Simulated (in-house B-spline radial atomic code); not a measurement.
# Excitations of Fr⁹⁺ as exact exchange is dialled in, part 2 of 2

Aim: follow the lowest excitations, the threshold and the polarisability of Fr⁹⁺ as the share of exact exchange in a PBE hybrid goes from none to all.

Computed with the in-house B-spline radial atomic code; linear response of a closed shell, each method with its own adiabatic kernel; spin-free one-electron X2C, finite nucleus; B-spline basis; no spin-orbit coupling, no double excitations; only terms of natural parity, (−1)^L, with L up to 3 are computed. Rows of excitations, here in order of energy, give L, multiplicity, 0 for full response or 1 for Tamm-Dancoff, hole, particle, weight of that channel, energy (hartree) and multipole strength; threshold is minus the highest occupied level of the method. polarisability lists the dipole (1), quadrupole (2) and octupole (3) values; f_sum adds the dipole strengths of the shells that respond, at most the outer three principal shells; real and imaginary give α at real and imaginary frequencies. Earlier steps stand in the parts before.

### 7 50 % exact exchange

Settings of the run:

```ini
Z = 87
electrons = 78.0
configuration = [Xe] 4f14 5d10
hamiltonian = x2c
method = pbeh
box_radius = 10.59
exact_exchange_fraction = 0.5
rms_radius = 5.6951
intervals = 68
```

Results of the run:

```text
status: converged
c6 [hartree bohr^6]: 4.41995
f_sum: 71.4864
excitations:
  - [2, 3, 0, "5d", "6s", 0.999, 1.55445, 0.0]
  - [2, 3, 1, "5d", "6s", 0.999, 1.5555, 0.0]
  - [2, 1, 0, "5d", "6s", 0.999, 1.60157, 1.5486]
  - [2, 1, 1, "5d", "6s", 1.0, 1.60242, 1.6194]
  - [1, 3, 0, "5d", "6p", 0.993, 2.37809, 0.0]
  - [1, 3, 1, "5d", "6p", 0.995, 2.37935, 0.0]
  - [3, 3, 0, "5d", "6p", 0.997, 2.40165, 0.0]
  - [3, 3, 1, "5d", "6p", 0.997, 2.40246, 0.0]
  - "... 88 more rows left out ..."
polarisability [au]: {"1": 1.261801, "2": 1.679516, "3": 3.084134}
threshold [hartree]: 6.525243
highest [hartree]: ["5d", -6.525243]
lowest_empty [hartree]: -4.621293
orbital_gaps [hartree]: {"5d-6s": 1.903949, "5d-6p": 2.724255, "5d-6d": 3.696212, "5d-5f": 3.300149}
```

It took 12 s on 1 thread of Arm Neoverse N1, shared host; peak memory 0.24 GiB.

Lowest ¹P state: 5d→6p ¹P at 67.020 eV, oscillator strength 1.22. Without spin-orbit coupling the levels of so heavy an atom are a model. α = 1.262 bohr³.

### 8 60 % exact exchange

Settings: those of step 7 with these lines changed.

```diff
@@ -6,3 +6,3 @@
 box_radius = 10.59
-exact_exchange_fraction = 0.5
+exact_exchange_fraction = 0.6
 rms_radius = 5.6951
```

Results of the run:

```text
status: converged
c6 [hartree bohr^6]: 4.400426
f_sum: 71.4876
excitations:
  - [2, 3, 0, "5d", "6s", 0.999, 1.57104, 0.0]
  - [2, 3, 1, "5d", "6s", 0.999, 1.57217, 0.0]
  - [2, 1, 0, "5d", "6s", 0.999, 1.6184, 1.566]
  - [2, 1, 1, "5d", "6s", 0.999, 1.61924, 1.635]
  - [1, 3, 0, "5d", "6p", 0.993, 2.39331, 0.0]
  - [1, 3, 1, "5d", "6p", 0.995, 2.39466, 0.0]
  - [3, 3, 0, "5d", "6p", 0.996, 2.41984, 0.0]
  - [3, 3, 1, "5d", "6p", 0.997, 2.42073, 0.0]
  - [3, 1, 0, "5d", "6p", 0.999, 2.44502, 6.2293]
  - [3, 1, 1, "5d", "6p", 0.999, 2.44523, 6.2195]
  - [1, 1, 0, "5d", "6p", 0.991, 2.47888, 1.2305]
  - [1, 1, 1, "5d", "6p", 0.992, 2.482, 1.3036]
  - "... 84 more rows left out ..."
polarisability [au]: {"1": 1.257285, "2": 1.666088, "3": 3.055452}
threshold [hartree]: 6.572322
highest [hartree]: ["5d", -6.572322]
lowest_empty [hartree]: -4.586722
orbital_gaps [hartree]: {"5d-6s": 1.9856, "5d-6p": 2.80187, "5d-6d": 3.765563, "5d-5f": 3.380304}
```

Run time: 12 s. Hardware: 1 thread of Arm Neoverse N1, shared host; peak memory 0.24 GiB.

The first dipole-allowed state is 5d→6p ¹P, 67.454 eV (f = 1.23). Without spin-orbit coupling the levels of so heavy an atom are a model. α = 1.257 bohr³.

### 9 70 % exact exchange

Settings: those of step 8 with these lines changed.

```diff
@@ -6,3 +6,3 @@
 box_radius = 10.59
-exact_exchange_fraction = 0.6
+exact_exchange_fraction = 0.7
 rms_radius = 5.6951
```

Results of the run:

```text
status: converged
c6 [hartree bohr^6]: 4.381149
f_sum: 71.4888
excitations:
  - [2, 3, 0, "5d", "6s", 0.998, 1.58764, 0.0]
  - [2, 3, 1, "5d", "6s", 0.999, 1.58885, 0.0]
  - [2, 1, 0, "5d", "6s", 0.999, 1.63525, 1.5835]
  - [2, 1, 1, "5d", "6s", 0.999, 1.63607, 1.6506]
  - [1, 3, 0, "5d", "6p", 0.992, 2.40845, 0.0]
  - [1, 3, 1, "5d", "6p", 0.994, 2.40989, 0.0]
  - [3, 3, 0, "5d", "6p", 0.996, 2.43803, 0.0]
  - [3, 3, 1, "5d", "6p", 0.997, 2.439, 0.0]
  - [3, 1, 0, "5d", "6p", 0.999, 2.46345, 6.2865]
  - [3, 1, 1, "5d", "6p", 0.999, 2.46371, 6.2755]
  - [1, 1, 0, "5d", "6p", 0.991, 2.49475, 1.2361]
  - [1, 1, 1, "5d", "6p", 0.992, 2.4979, 1.3088]
  - [1, 3, 0, "5d", "5f", 0.996, 2.85491, 0.0]
  - [1, 3, 1, "5d", "5f", 0.996, 2.85713, 0.0]
  - [3, 3, 0, "5d", "5f", 0.997, 2.94789, 0.0]
  - [3, 3, 1, "5d", "5f", 0.997, 2.95001, 0.0]
  - "... 80 more rows left out ..."
polarisability [au]: {"1": 1.252828, "2": 1.652895, "3": 3.027269}
threshold [hartree]: 6.619487
highest [hartree]: ["5d", -6.619487]
lowest_empty [hartree]: -4.552229
orbital_gaps [hartree]: {"5d-6s": 2.067258, "5d-6p": 2.879384, "5d-6d": 3.834656, "5d-5f": 3.460358}
```

Run time: 12 s. Hardware: 1 thread of Arm Neoverse N1, shared host; peak memory 0.24 GiB.

Lowest ¹P state: 5d→6p ¹P at 67.886 eV, oscillator strength 1.24. Without spin-orbit coupling the levels of so heavy an atom are a model. α = 1.253 bohr³.

### 10 80 % exact exchange

Settings: those of step 9 with these lines changed.

```diff
@@ -6,3 +6,3 @@
 box_radius = 10.59
-exact_exchange_fraction = 0.7
+exact_exchange_fraction = 0.8
 rms_radius = 5.6951
```

Results of the run:

```text
status: converged
c6 [hartree bohr^6]: 4.362113
f_sum: 71.49
excitations:
  - [2, 3, 0, "5d", "6s", 0.998, 1.60424, 0.0]
  - [2, 3, 1, "5d", "6s", 0.999, 1.60554, 0.0]
  - [2, 1, 0, "5d", "6s", 0.999, 1.65209, 1.6011]
  - [2, 1, 1, "5d", "6s", 0.999, 1.65291, 1.6663]
  - [1, 3, 0, "5d", "6p", 0.991, 2.42351, 0.0]
  - [1, 3, 1, "5d", "6p", 0.993, 2.42504, 0.0]
  - [3, 3, 0, "5d", "6p", 0.995, 2.45621, 0.0]
  - [3, 3, 1, "5d", "6p", 0.996, 2.45727, 0.0]
  - "... 88 more rows left out ..."
polarisability [au]: {"1": 1.248428, "2": 1.63993, "3": 2.999574}
threshold [hartree]: 6.666736
highest [hartree]: ["5d", -6.666736]
lowest_empty [hartree]: -4.517816
orbital_gaps [hartree]: {"5d-6s": 2.14892, "5d-6p": 2.956792, "5d-6d": 3.90349, "5d-5f": 3.540309}
```

Wall time 11 s (1 thread of Arm Neoverse N1, shared host); peak memory 0.24 GiB.

The first dipole-allowed state is 5d→6p ¹P, 68.316 eV (f = 1.24). Without spin-orbit coupling the levels of so heavy an atom are a model. α = 1.248 bohr³.

### 11 90 % exact exchange

Settings: those of step 10 with these lines changed.

```diff
@@ -6,3 +6,3 @@
 box_radius = 10.59
-exact_exchange_fraction = 0.8
+exact_exchange_fraction = 0.9
 rms_radius = 5.6951
```

Results of the run:

```text
status: converged
c6 [hartree bohr^6]: 4.343316
f_sum: 71.4912
excitations:
  - [2, 3, 0, "5d", "6s", 0.998, 1.62084, 0.0]
  - [2, 3, 1, "5d", "6s", 0.999, 1.62223, 0.0]
  - [2, 1, 0, "5d", "6s", 0.999, 1.66894, 1.6188]
  - [2, 1, 1, "5d", "6s", 0.999, 1.66976, 1.6821]
  - [1, 3, 0, "5d", "6p", 0.991, 2.43849, 0.0]
  - [1, 3, 1, "5d", "6p", 0.993, 2.44013, 0.0]
  - [3, 3, 0, "5d", "6p", 0.995, 2.47439, 0.0]
  - [3, 3, 1, "5d", "6p", 0.996, 2.47554, 0.0]
  - [3, 1, 0, "5d", "6p", 0.999, 2.50029, 6.4039]
  - [3, 1, 1, "5d", "6p", 0.999, 2.50067, 6.3904]
  - [1, 1, 0, "5d", "6p", 0.99, 2.52628, 1.2471]
  - [1, 1, 1, "5d", "6p", 0.992, 2.52949, 1.3193]
  - [1, 3, 0, "5d", "5f", 0.996, 2.86604, 0.0]
  - [1, 3, 1, "5d", "5f", 0.996, 2.86842, 0.0]
  - [3, 3, 0, "5d", "5f", 0.996, 2.97447, 0.0]
  - [3, 3, 1, "5d", "5f", 0.996, 2.97704, 0.0]
  - "... 80 more rows left out ..."
polarisability [au]: {"1": 1.244084, "2": 1.627188, "3": 2.972354}
threshold [hartree]: 6.714068
highest [hartree]: ["5d", -6.714068]
lowest_empty [hartree]: -4.483485
orbital_gaps [hartree]: {"5d-6s": 2.230583, "5d-6p": 3.034091, "5d-6d": 3.972062, "5d-5f": 3.620153}
```

It took 11 s on 1 thread of Arm Neoverse N1, shared host; peak memory 0.24 GiB.

The first dipole-allowed state is 5d→6p ¹P, 68.743 eV (f = 1.25). Without spin-orbit coupling the levels of so heavy an atom are a model. α = 1.244 bohr³.

### 12 100 % exact exchange

Settings: those of step 11 with these lines changed.

```diff
@@ -6,3 +6,3 @@
 box_radius = 10.59
-exact_exchange_fraction = 0.9
+exact_exchange_fraction = 1.0
 rms_radius = 5.6951
```

Results of the run:

```text
status: converged
c6 [hartree bohr^6]: 4.324752
f_sum: 71.4924
excitations:
  - [2, 3, 0, "5d", "6s", 0.998, 1.63743, 0.0]
  - [2, 3, 1, "5d", "6s", 0.998, 1.63893, 0.0]
  - [2, 1, 0, "5d", "6s", 0.999, 1.68579, 1.6366]
  - [2, 1, 1, "5d", "6s", 0.999, 1.68662, 1.698]
  - [1, 3, 0, "5d", "6p", 0.99, 2.4534, 0.0]
  - [1, 3, 1, "5d", "6p", 0.992, 2.45515, 0.0]
  - [3, 3, 0, "5d", "6p", 0.994, 2.49256, 0.0]
  - [3, 3, 1, "5d", "6p", 0.995, 2.49381, 0.0]
  - [3, 1, 0, "5d", "6p", 0.998, 2.5187, 6.4642]
  - [3, 1, 1, "5d", "6p", 0.999, 2.51916, 6.4494]
  - [1, 1, 0, "5d", "6p", 0.99, 2.54193, 1.2526]
  - [1, 1, 1, "5d", "6p", 0.991, 2.54519, 1.3245]
  - "... 84 more rows left out ..."
polarisability [au]: {"1": 1.239796, "2": 1.614664, "3": 2.945601}
threshold [hartree]: 6.761482
highest [hartree]: ["5d", -6.761482]
lowest_empty [hartree]: -4.449241
orbital_gaps [hartree]: {"5d-6s": 2.312241, "5d-6p": 3.111274, "5d-6d": 4.040371, "5d-5f": 3.699887}
```

Run time: 11 s. Hardware: 1 thread of Arm Neoverse N1, shared host; peak memory 0.24 GiB.

The first dipole-allowed state is 5d→6p ¹P, 69.170 eV (f = 1.25). Without spin-orbit coupling the levels of so heavy an atom are a model. α = 1.240 bohr³.

### 13 All runs together

The summary covers parts 1 to 2.

```tsv
run	threshold (eV)	5d→6p ¹P (eV)	5d→6p ³P, Tamm-Dancoff (eV)	α (bohr³)	C6 (hartree bohr⁶)	time
0 % exact exchange	171.19	64.815	62.629	1.285	4.521	8.6 s
10 % exact exchange	172.46	65.261	63.057	1.280	4.501	11 s
20 % exact exchange	173.73	65.705	63.483	1.276	4.480	11 s
30 % exact exchange	175.01	66.145	63.906	1.271	4.460	11 s
40 % exact exchange	176.28	66.584	64.327	1.266	4.440	12 s
50 % exact exchange	177.56	67.020	64.745	1.262	4.420	12 s
60 % exact exchange	178.84	67.454	65.162	1.257	4.400	12 s
70 % exact exchange	180.13	67.886	65.576	1.253	4.381	12 s
80 % exact exchange	181.41	68.316	65.989	1.248	4.362	11 s
90 % exact exchange	182.70	68.743	66.399	1.244	4.343	11 s
100 % exact exchange	183.99	69.170	66.808	1.240	4.325	11 s
```

From 0 % exact exchange to 100 % exact exchange the threshold goes from 171.19 to 183.99 eV and α from 1.29 to 1.24 bohr³. 5d→6p ¹P moves from 64.82 eV (0 % exact exchange) to 69.17 eV (100 % exact exchange). 5d→6p ³P moves from 62.63 eV (0 % exact exchange) to 66.81 eV (100 % exact exchange). Exact exchange removes self-interaction, which deepens the highest level. Spin-orbit coupling, absent here, splits and mixes these terms in an element this heavy.
